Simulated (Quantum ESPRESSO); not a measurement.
A calculation with Quantum ESPRESSO 7.5 of Cs2Sb (ASE script, structure from a POSCAR):

File run.py:

```python
import numpy as np
from ase.calculators.espresso import Espresso, EspressoProfile
from ase.io import read

atoms = read('POSCAR')

input_data = {
    'control': {'calculation': 'scf', 'prefix': 'pwscf', 'outdir': './tmp', 'tprnfor': True, 'tstress': True, 'disk_io': 'nowf'},
    'system': {'ecutwfc': 55.0, 'ecutrho': 440.0, 'nbnd': 24, 'occupations': 'smearing', 'smearing': 'fd', 'degauss': 0.00367493},
    'electrons': {'conv_thr': 6e-10, 'electron_maxstep': 120, 'mixing_beta': 0.5},
}
pseudopotentials = {'Cs': 'Cs_pbe_v1.uspp.F.UPF', 'Sb': 'sb_pbe_v1.4.uspp.F.UPF'}
profile = EspressoProfile(command='pw.x', pseudo_dir='pseudo')
dft = Espresso(profile=profile, input_data=input_data, pseudopotentials=pseudopotentials, kpts=(5, 5, 7), koffset=(0, 0, 0))
atoms.calc = dft

print(f'energy {atoms.get_potential_energy():.8f} eV')
print('forces (eV/A)')
print(np.round(atoms.get_forces(), 6))
print('stress (eV/A^3, Voigt)')
print(np.round(atoms.get_stress(), 8))
print(f'Fermi level {dft.get_fermi_level():.4f} eV')
```

POSCAR

```
Cs2Sb
1.0
    5.7935212800      0.0000000000      0.0000000000
    0.0000000000      5.7935212800      0.0000000000
    0.0000000000      0.0000000000      3.8202749300
Cs Sb
2 1
Direct
    0.5000000000      0.0000000000      0.5000000000
    0.0000000000      0.5000000000      0.5000000000
    0.0000000000      0.0000000000      0.0000000000
```

Potentials or basis: SSSP 1.3 efficiency PBE.

The run is started by

```console
$ OMP_NUM_THREADS=1 python run.py
```

The cell was built by a generator and needn't be a form met in nature.

Q: Write the same calculation in another form: native input, structure typed inline.

A: As run:

Contents of pw.in:

```
&CONTROL
  calculation = 'scf'
  prefix = 'pwscf'
  outdir = './tmp'
  pseudo_dir = './pseudo'
  tprnfor = .true.
  tstress = .true.
  disk_io = 'nowf'
/
&SYSTEM
  ibrav = 0
  nat = 3
  ntyp = 2
  ecutwfc = 55
  ecutrho = 440
  nbnd = 24
  occupations = 'smearing'
  smearing = 'fd'
  degauss = 0.00367493
/
&ELECTRONS
  conv_thr = 6d-10
  electron_maxstep = 120
  mixing_beta = 0.5
/
ATOMIC_SPECIES
Cs   132.9055 Cs_pbe_v1.uspp.F.UPF
Sb   121.7600 sb_pbe_v1.4.uspp.F.UPF
CELL_PARAMETERS angstrom
   5.7935212800    0.0000000000    0.0000000000
   0.0000000000    5.7935212800    0.0000000000
   0.0000000000    0.0000000000    3.8202749300
ATOMIC_POSITIONS crystal
Cs     0.5000000000    0.0000000000    0.5000000000
Cs     0.0000000000    0.5000000000    0.5000000000
Sb     0.0000000000    0.0000000000    0.0000000000
K_POINTS automatic
5 5 7 0 0 0
```

Potentials or basis: SSSP 1.3 efficiency PBE.

Command:

```console
$ OMP_NUM_THREADS=1 pw.x -in pw.in > pw.out
```

Both were run:

|  | ASE script, structure from a POSCAR | native input, structure typed inline |
| --- | --- | --- |
| Pressure | 7.5 GPa | 7.5 GPa |
| Band gap on the k mesh | none (metal or under the smearing width) | none (metal or under the smearing width) |

Keys that steer only the numerical path or the files written may differ.

Of two timed runs behind this (PBE single point; inputs of 3 atoms), the shorter took 56 s of wall time and the longer 57 s, on one thread of Intel Xeon 6975P-C (Granite Rapids). The hosts were shared with other jobs, which can slow a run.
